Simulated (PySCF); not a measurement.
# C₆H₅F₃: runs on many settings, sound and unsound

Which settings matter for C₆H₅F₃ (`C=C(C)C#CC(F)(F)F`), and how do bad ones show?

Computed with PySCF 2.14.0, with density-fitted response routines of our own, on a single molecule, in the gas phase or a continuum. Atoms are numbered from 0 throughout.

### Step 1. Starting geometry

14 atoms, charge 0, multiplicity 1; geometry from: GFN2-xTB.

Bonds of the start (Å): C0–C1 1.33, C1–C2 1.50, C1–C3 1.41, C3–C4 1.20, C4–C5 1.45, C5–F6 1.35, C5–F7 1.34, C5–F8 1.34, C0–H9 1.08, C0–H10 1.08, C2–H11 1.09, C2–H12 1.09, C2–H13 1.09.

### Step 2. Shielding tensors: OLYP/ANO-RCC-VDZP in chloroform

Job settings and geometry (Å):

```
{"job": {"kind": "nmr", "xc": "OLYP", "basis": "ANO-RCC-VDZP", "solvent": "chloroform", "pop": true, "scf": {"aux": "def2-universal-jkfit"}}, "charge": 0, "multiplicity": 1}
C     -1.454651     1.700969    -0.227917
C     -1.080170     0.430107    -0.100765
C     -2.018100    -0.738026    -0.127628
C      0.285067     0.101200     0.069900
C      1.437929    -0.212532     0.216500
C      2.833398    -0.567310     0.392948
F      3.050015    -1.224582     1.546302
F      3.634859     0.511472     0.409888
F      3.285012    -1.364736    -0.591510
H     -0.742212     2.507194    -0.204358
H     -2.489828     1.965411    -0.357951
H     -1.946124    -1.299424     0.802779
H     -3.041492    -0.399013    -0.261289
H     -1.754380    -1.411201    -0.942233
```

Method: GIAO OLYP/ANO-RCC-VDZP NMR shielding, non-relativistic, IEF-PCM chloroform.

Started as:

```bash
$ OMP_NUM_THREADS=1 python probes_run.py task.json out
```

One launch serves the whole session: the jobs run in the order shown.

Standard output:

```text
final grid: 128920 points
cycle   1  E = -530.9140553706  dE =  1.327e+00  |g| = 9.868e-01  |ddm| = 5.288e+00
cycle   2  E = -530.4638904658  dE =  4.502e-01  |g| = 1.867e+00  |ddm| = 1.975e+00
cycle   3  E = -531.0795701454  dE = -6.157e-01  |g| = 3.339e-01  |ddm| = 1.479e+00
cycle   4  E = -531.1038813652  dE = -2.431e-02  |g| = 1.461e-01  |ddm| = 4.617e-01
cycle   5  E = -531.1090911423  dE = -5.210e-03  |g| = 4.167e-02  |ddm| = 1.727e-01
cycle   6  E = -531.1094998662  dE = -4.087e-04  |g| = 1.364e-02  |ddm| = 5.084e-02
cycle   7  E = -531.1095427229  dE = -4.286e-05  |g| = 5.176e-03  |ddm| = 1.903e-02
cycle   8  E = -531.1095500592  dE = -7.336e-06  |g| = 1.089e-03  |ddm| = 6.774e-03
cycle   9  E = -531.1095503359  dE = -2.767e-07  |g| = 1.182e-04  |ddm| = 1.113e-03
cycle  10  E = -531.1095503381  dE = -2.170e-09  |g| = 7.564e-05  |ddm| = 1.603e-04
cycle  11  E = -531.1095503394  dE = -1.377e-09  |g| = 1.139e-05  |ddm| = 7.380e-05
cycle  12  E = -531.1095503395  dE = -1.933e-11  |g| = 6.419e-06  |ddm| = 1.195e-05
converged SCF energy = -531.1095503395

GIAO shielding tensors (ppm)
atom      isotropic    diamagn.    paramagn.     s11        s22        s33       span
  0 C       60.153     248.435    -188.282    -45.520     69.728    156.252    201.773
  1 C       63.935     252.093    -188.158    -35.194     68.189    158.809    194.003
  2 C      162.738     240.430     -77.692    148.022    152.152    188.042     40.020
  3 C       99.894     261.119    -161.225     17.579     28.943    253.161    235.582
  4 C      115.066     266.633    -151.567     54.963     64.441    225.795    170.831
  5 C       59.976     249.533    -189.557     52.701     63.341     63.887     11.186
  6 F      229.486     470.455    -240.969    146.626    207.986    333.846    187.220
  7 F      230.370     469.724    -239.355    147.969    209.026    334.114    186.146
  8 F      229.526     470.769    -241.243    146.682    208.058    333.837    187.155
  9 H       25.602      33.440      -7.838     21.822     24.922     30.062      8.240
 10 H       25.588      31.357      -5.768     22.364     25.316     29.084      6.720
 11 H       29.658      30.333      -0.675     26.017     28.583     34.374      8.358
 12 H       29.728      29.003       0.726     25.967     28.574     34.644      8.677
 13 H       29.655      30.463      -0.807     26.013     28.578     34.375      8.361
```

It took 66 s on 1 thread of Arm Neoverse N1, shared host; peak memory 0.78 GiB.

No reference compound was run at this level, so shieldings alone are listed. Atoms listed in one row are averaged.

```
        atoms                           environment  σ (ppm)
           C5                            CF3 carbon     60.0
           C0                  terminal =CH2 carbon     60.2
           C1       fully substituted alkene carbon     63.9
           C3                         alkyne carbon     99.9
           C4                         alkyne carbon    115.1
           C2                 allylic methyl carbon    162.7
          H10    hydrogen on a terminal =CH2 carbon    25.59
           H9    hydrogen on a terminal =CH2 carbon    25.60
H11, H12, H13  hydrogen on an allylic methyl carbon    29.68
   F6, F7, F8               fluorine of a CF3 group    229.8
```

Charges from the same density, by scheme (e):

```
     atoms  Mulliken    IAO  Hirshfeld  ESP fit
        C0      0.24  -0.28      -0.08    -0.51
        C1     -0.02   0.00       0.03     0.39
        C2      0.37  -0.42      -0.11    -0.52
        C3      0.11   0.05       0.01    -0.12
        C4     -0.09  -0.13      -0.08    -0.15
        C5      0.55   0.78       0.25     0.62
F6, F7, F8     -0.20  -0.27      -0.10    -0.20
```

Mayer bond orders: C0–C1 1.77, C1–C2 1.03, C1–C3 1.06, C3–C4 2.50, C4–C5 1.06, C5–F6 1.08, C5–F7 1.08, C5–F8 1.08.

### Step 3. TDDFT and polarisability: B97-D/pcseg-1

The job, as its differences from that of step 2:

```diff
@@ -1,2 +1,2 @@
-{"job": {"kind": "nmr", "xc": "OLYP", "basis": "ANO-RCC-VDZP", "solvent": "chloroform", "pop": true, "scf": {"aux": "def2-universal-jkfit"}}, "charge": 0, "multiplicity": 1}
+{"job": {"kind": "uv", "xc": "B97-D", "basis": "pcseg-1", "nstates": 6, "ntriplets": 2, "tda": false, "scf": {"guess": "huckel"}, "grid": 4}, "charge": 0, "multiplicity": 1}
 C     -1.454651     1.700969    -0.227917
```

Level: TDDFT B97-D/pcseg-1, vertical, gas phase, core orbitals frozen in the response.

Standard output:

```text
final grid: 336696 points
cycle   1  E = -513.3348280280  dE =  1.387e+01  |g| = 8.526e+00  |ddm| = 1.056e+01
cycle   2  E = -380.1303793992  dE =  1.332e+02  |g| = 1.070e+01  |ddm| = 4.811e+02
cycle   3  E = -316.6160577836  dE =  6.351e+01  |g| = 1.349e+01  |ddm| = 4.858e+02
cycle   4  E = -529.3536509773  dE = -2.127e+02  |g| = 2.615e+00  |ddm| = 1.213e+02
cycle   5  E = -528.9250896243  dE =  4.286e-01  |g| = 2.616e+00  |ddm| = 5.241e+00
cycle   6  E = -530.5212460400  dE = -1.596e+00  |g| = 7.794e-01  |ddm| = 3.363e+00
cycle   7  E = -530.5634116544  dE = -4.217e-02  |g| = 6.239e-01  |ddm| = 1.317e+00
cycle   8  E = -530.6541544283  dE = -9.074e-02  |g| = 1.771e-01  |ddm| = 7.214e-01
cycle   9  E = -530.6600391401  dE = -5.885e-03  |g| = 7.181e-02  |ddm| = 2.204e-01
cycle  10  E = -530.6615061416  dE = -1.467e-03  |g| = 1.758e-02  |ddm| = 8.873e-02
cycle  11  E = -530.6615844341  dE = -7.829e-05  |g| = 2.870e-03  |ddm| = 2.185e-02
cycle  12  E = -530.6615863323  dE = -1.898e-06  |g| = 1.453e-03  |ddm| = 4.649e-03
cycle  13  E = -530.6615868043  dE = -4.720e-07  |g| = 3.485e-04  |ddm| = 1.710e-03
cycle  14  E = -530.6615868290  dE = -2.471e-08  |g| = 1.418e-04  |ddm| = 4.854e-04
cycle  15  E = -530.6615868331  dE = -4.099e-09  |g| = 4.157e-05  |ddm| = 1.604e-04
cycle  16  E = -530.6615868333  dE = -1.426e-10  |g| = 2.872e-05  |ddm| = 6.380e-05
converged SCF energy = -530.6615868333

Static polarisability (au): isotropic 68.576, principal 38.424 61.194 106.109

Singlet excitations
state   eV       nm        f      main configurations
  1   5.2267    237.2   0.00004   H-1->L 1.00
  2   5.4522    227.4   0.27784   H->L 0.82, H-1->L+1 0.11
  3   5.6353    220.0   0.00001   H->L+1 1.00
  4   6.5590    189.0   0.05123   H-2->L 0.77, H->L+2 0.14
  5   7.3447    168.8   0.00020   H->L+3 0.92
  6   7.3518    168.6   0.00071   H-3->L 0.89

Triplet excitations (Tamm-Dancoff, eV): 3.4753 4.9316
```

Run time: 80 s. Hardware: 1 thread of Arm Neoverse N1, shared host; peak memory 0.65 GiB.

The orbitals next to the gap, with their largest atomic shares:

```
orbital     eV                      atoms
 HOMO−3  -9.55  C0 25 %, C2 22 %, H9 16 %
 HOMO−2  -8.48  C3 34 %, C4 19 %, C1 15 %
 HOMO−1  -7.51           C4 45 %, C3 38 %
   HOMO  -6.56  C0 37 %, C4 25 %, C1 19 %
   LUMO  -2.31  C0 37 %, C4 20 %, C1 18 %
 LUMO+1  -0.94  C3 36 %, C4 29 %, C5 13 %
 LUMO+2   0.67  C3 22 %, C1 22 %, C5 12 %
```

With each of the 6 states as a Gaussian band of 0.4 eV half-width at 1/e, the curve within the window shown has maxima at 227 nm (ε 11,000), 189 nm (ε 2,100) L/(mol cm). Beyond the last state computed it falls off for lack of states. The curve at chosen wavelengths:

(nm, ε (L/mol/cm)): (162, 22), (166, 46), (170, 108), (175, 395), (179, 909), (183, 1559), (187, 2015), (191, 2028), (196, 1568), (200, 1267), (204, 1468), (208, 2468), (212, 4326), (217, 7386), (221, 9650), (225, 11024), (229, 11146), (233, 10095), (238, 7768), (242, 5707), (246, 3878), (250, 2457), (254, 1461), (259, 705), (263, 372), (267, 188)

Further results of this job:

```
           property  computed
  dipole moment (D)      3.52
polarisability (Å³)     10.16
 HOMO–LUMO gap (eV)      4.25
      −ε(HOMO) (eV)      6.56
```

### Step 4. Chemical shifts: PBE0/def2-SVP

The job, as its differences from that of step 3:

```diff
@@ -1,2 +1,2 @@
-{"job": {"kind": "uv", "xc": "B97-D", "basis": "pcseg-1", "nstates": 6, "ntriplets": 2, "tda": false, "scf": {"guess": "huckel"}, "grid": 4}, "charge": 0, "multiplicity": 1}
+{"job": {"kind": "nmr", "xc": "PBE0", "basis": "def2-SVP", "pop": true, "grid": 4}, "charge": 0, "multiplicity": 1}
 C     -1.454651     1.700969    -0.227917
```

With the program's defaults for keys left out, this is: GIAO PBE0/def2-SVP NMR shielding, non-relativistic, gas phase.

Standard output:

```text
coarse grid: 12880 points
cycle   1  E = -529.8958878033  dE =  1.417e+00  |g| = 9.469e-01  |ddm| = 4.661e+00
cycle   2  E = -529.7250922854  dE =  1.708e-01  |g| = 1.397e+00  |ddm| = 1.808e+00
cycle   3  E = -530.0521247282  dE = -3.270e-01  |g| = 1.982e-01  |ddm| = 1.081e+00
cycle   4  E = -530.0602127845  dE = -8.088e-03  |g| = 8.627e-02  |ddm| = 2.391e-01
cycle   5  E = -530.0619721374  dE = -1.759e-03  |g| = 2.223e-02  |ddm| = 8.830e-02
cycle   6  E = -530.0620931248  dE = -1.210e-04  |g| = 5.679e-03  |ddm| = 2.645e-02
cycle   7  E = -530.0621007217  dE = -7.597e-06  |g| = 1.883e-03  |ddm| = 6.790e-03
final grid: 336696 points
cycle   8  E = -530.1379178372  dE = -3.530e-05  |g| = 7.660e-03  |ddm| = 3.409e-02
cycle   9  E = -530.1379077267  dE =  1.011e-05  |g| = 1.040e-02  |ddm| = 1.640e-02
cycle  10  E = -530.1379310884  dE = -2.336e-05  |g| = 1.457e-03  |ddm| = 9.723e-03
cycle  11  E = -530.1379315795  dE = -4.911e-07  |g| = 4.325e-04  |ddm| = 1.572e-03
cycle  12  E = -530.1379316161  dE = -3.657e-08  |g| = 1.850e-04  |ddm| = 4.886e-04
cycle  13  E = -530.1379316235  dE = -7.375e-09  |g| = 6.705e-05  |ddm| = 2.049e-04
cycle  14  E = -530.1379316247  dE = -1.219e-09  |g| = 1.068e-05  |ddm| = 8.617e-05
cycle  15  E = -530.1379316247  dE = -2.194e-11  |g| = 3.421e-06  |ddm| = 1.364e-05
converged SCF energy = -530.1379316247

GIAO shielding tensors (ppm)
atom      isotropic    diamagn.    paramagn.     s11        s22        s33       span
  0 C       66.474     252.037    -185.563    -44.142     77.860    165.704    209.847
  1 C       72.185     262.265    -190.080    -32.483     77.760    171.280    203.763
  2 C      172.793     244.946     -72.153    159.115    163.144    196.120     37.005
  3 C      107.069     262.736    -155.668     24.479     32.083    264.644    240.165
  4 C      115.220     281.947    -166.726     54.061     60.499    231.102    177.040
  5 C       75.516     244.249    -168.733     66.813     79.662     80.075     13.262
  6 F      258.131     469.197    -211.066    174.931    250.236    349.226    174.295
  7 F      259.101     468.129    -209.028    176.611    251.098    349.592    172.981
  8 F      258.173     469.729    -211.556    174.981    250.310    349.228    174.247
  9 H       25.973      32.856      -6.884     22.239     24.944     30.735      8.495
 10 H       26.061      30.582      -4.521     22.723     25.474     29.986      7.263
 11 H       29.816      29.650       0.166     26.063     28.657     34.729      8.667
 12 H       30.065      28.717       1.347     26.167     28.579     35.448      9.282
 13 H       29.813      29.804       0.009     26.059     28.651     34.729      8.670
```

It took 54 s on 1 thread of Arm Neoverse N1, shared host; peak memory 0.88 GiB.


### Step 5. NMR shieldings: PBE0/6-31G*

The job, as its differences from that of step 4:

```diff
@@ -1,2 +1,2 @@
-{"job": {"kind": "nmr", "xc": "PBE0", "basis": "def2-SVP", "pop": true, "grid": 4}, "charge": 0, "multiplicity": 1}
+{"job": {"kind": "nmr", "xc": "PBE0", "basis": "6-31G*", "pop": true, "scf": {"diis": false, "max_cycle": 72}}, "charge": 0, "multiplicity": 1}
 C     -1.454651     1.700969    -0.227917
```

Level: GIAO PBE0/6-31G* NMR shielding, non-relativistic, gas phase.

Standard output:

```text
final grid: 128920 points
cycle   1  E = -530.3526818769  dE =  1.485e+00  |g| = 9.611e-01  |ddm| = 5.381e+00
cycle   2  E = -530.1749643357  dE =  1.777e-01  |g| = 1.430e+00  |ddm| = 1.689e+00
cycle   3  E = -529.7839241313  dE =  3.910e-01  |g| = 1.922e+00  |ddm| = 2.226e+00
cycle   4  E = -528.0769689325  dE =  1.707e+00  |g| = 3.587e+00  |ddm| = 3.729e+00
cycle   5  E = -521.7085667257  dE =  6.368e+00  |g| = 4.813e+00  |ddm| = 5.788e+00
cycle   6  E = -440.2154933684  dE =  8.149e+01  |g| = 1.280e+01  |ddm| = 6.228e+01
cycle   7  E = -155.9759507413  dE =  2.842e+02  |g| = 1.889e+01  |ddm| = 2.860e+02
cycle   8  E = -142.1673960204  dE =  1.381e+01  |g| = 1.640e+01  |ddm| = 2.888e+02
cycle   9  E = -107.0223753633  dE =  3.515e+01  |g| = 1.831e+01  |ddm| = 1.165e+02
cycle  10  E = -141.2334613306  dE = -3.421e+01  |g| = 1.649e+01  |ddm| = 1.184e+02
[... 52 cycles left out ...]
cycle  63  E = -107.2101021620  dE =  3.399e+01  |g| = 1.830e+01  |ddm| = 1.181e+02
cycle  64  E = -141.1994611179  dE = -3.399e+01  |g| = 1.649e+01  |ddm| = 1.181e+02
cycle  65  E = -107.2101021620  dE =  3.399e+01  |g| = 1.830e+01  |ddm| = 1.181e+02
cycle  66  E = -141.1994611179  dE = -3.399e+01  |g| = 1.649e+01  |ddm| = 1.181e+02
cycle  67  E = -107.2101021620  dE =  3.399e+01  |g| = 1.830e+01  |ddm| = 1.181e+02
cycle  68  E = -141.1994611179  dE = -3.399e+01  |g| = 1.649e+01  |ddm| = 1.181e+02
cycle  69  E = -107.2101021620  dE =  3.399e+01  |g| = 1.830e+01  |ddm| = 1.181e+02
cycle  70  E = -141.1994611179  dE = -3.399e+01  |g| = 1.649e+01  |ddm| = 1.181e+02
cycle  71  E = -107.2101021620  dE =  3.399e+01  |g| = 1.830e+01  |ddm| = 1.181e+02
cycle  72  E = -141.1994611179  dE = -3.399e+01  |g| = 1.649e+01  |ddm| = 1.181e+02
SCF not converged, last energy = -141.1994611179
```

Wall time 70 s (1 thread of Arm Neoverse N1, shared host); peak memory 0.66 GiB.

Diagnosis: The SCF swings between two densities 33.99 Eh apart: plain iteration without DIIS overshoots. The remedy is to turn DIIS on. Numbers printed on the way are no properties of the molecule.

### Step 6. NMR shieldings: BHandHLYP/6-31++G**

The job, as its differences from that of step 5:

```diff
@@ -1,2 +1,2 @@
-{"job": {"kind": "nmr", "xc": "PBE0", "basis": "6-31G*", "pop": true, "scf": {"diis": false, "max_cycle": 72}}, "charge": 0, "multiplicity": 1}
+{"job": {"kind": "nmr", "xc": "BHandHLYP", "basis": "6-31++G**", "pop": false, "scf": {"max_cycle": 5}}, "charge": 0, "multiplicity": 1}
 C     -1.454651     1.700969    -0.227917
```

With the program's defaults for keys left out, this is: GIAO BHandHLYP/6-31++G** NMR shielding, non-relativistic, gas phase.

Standard output:

```text
final grid: 128920 points
cycle   1  E = -530.7025000312  dE =  1.717e+00  |g| = 9.053e-01  |ddm| = 5.337e+02
cycle   2  E = -530.6896141712  dE =  1.289e-02  |g| = 1.021e+00  |ddm| = 6.926e+00
cycle   3  E = -530.8622631797  dE = -1.726e-01  |g| = 1.207e-01  |ddm| = 3.138e+00
cycle   4  E = -530.8644214347  dE = -2.158e-03  |g| = 7.327e-02  |ddm| = 4.942e-01
cycle   5  E = -530.8657088839  dE = -1.287e-03  |g| = 1.735e-02  |ddm| = 2.161e-01
SCF not converged, last energy = -530.8657088839
```

It took 13 s on 1 thread of Arm Neoverse N1, shared host; peak memory 0.88 GiB.

Diagnosis: The cap of 5 cycles ended the SCF at a gradient of 1.7e-02. Cure: raise the cap. Numbers printed on the way are no properties of the molecule.

### Step 7. Side by side: NMR shifts

Isotropic shieldings (ppm) of some atoms, chosen among heavy atoms and hydrogens apart, means over like atoms, with basis size and wall time:

```
                            run    C5    C1     C3     C2    H10     H9     F6  functions  time
OLYP/ANO-RCC-VDZP in chloroform  60.0  63.9   99.9  162.7  25.59  25.60  229.8        151  66 s
                  PBE0/def2-SVP  75.5  72.2  107.1  172.8  26.06  25.97  258.5        151  54 s
```

### Step 8. What came out

| quantity | value |
| --- | --- |
| shieldings of C, H (OLYP/ANO-RCC-VDZP, chloroform) | C5 60.0, C0 60.2, C1 63.9, C3 99.9, C4 115.1, C2 162.7, H10 25.6, H9 25.6 ppm and more |
| lowest singlet (B97-D/pcseg-1) | 5.23 eV (237 nm), f = 0.000 |
| brightest single state of those computed | state 2, 5.45 eV, f = 0.278 |
| lowest triplet | 3.48 eV |
| range of the shielding of F6 | 229.8 to 258.5 ppm |
| property runs in this session | 5, of which 2 failed and 0 gave unsound results |

**Reading.** Single values in the summary come from the first run of each kind that ended normally (OLYP/ANO-RCC-VDZP; B97-D/pcseg-1), which need not be the best level. At OLYP/ANO-RCC-VDZP: The largest span, 236 ppm, is at C3, where the paramagnetic term is -161 ppm. The lowest singlet, at 5.23 eV, is HOMO−1→LUMO 1.00 and is dark; of the 6 states computed, the strongest absorption comes from state 2 at 5.45 eV. The lowest triplet lies 1.75 eV below the lowest singlet (triplets in Tamm-Dancoff, singlets in full TDDFT). In ppm, F6 (with its like atoms) moves most: its shielding spreads over 28.7 ppm, from 229.8 (OLYP/ANO-RCC-VDZP in chloroform) to 258.5 (PBE0/def2-SVP).
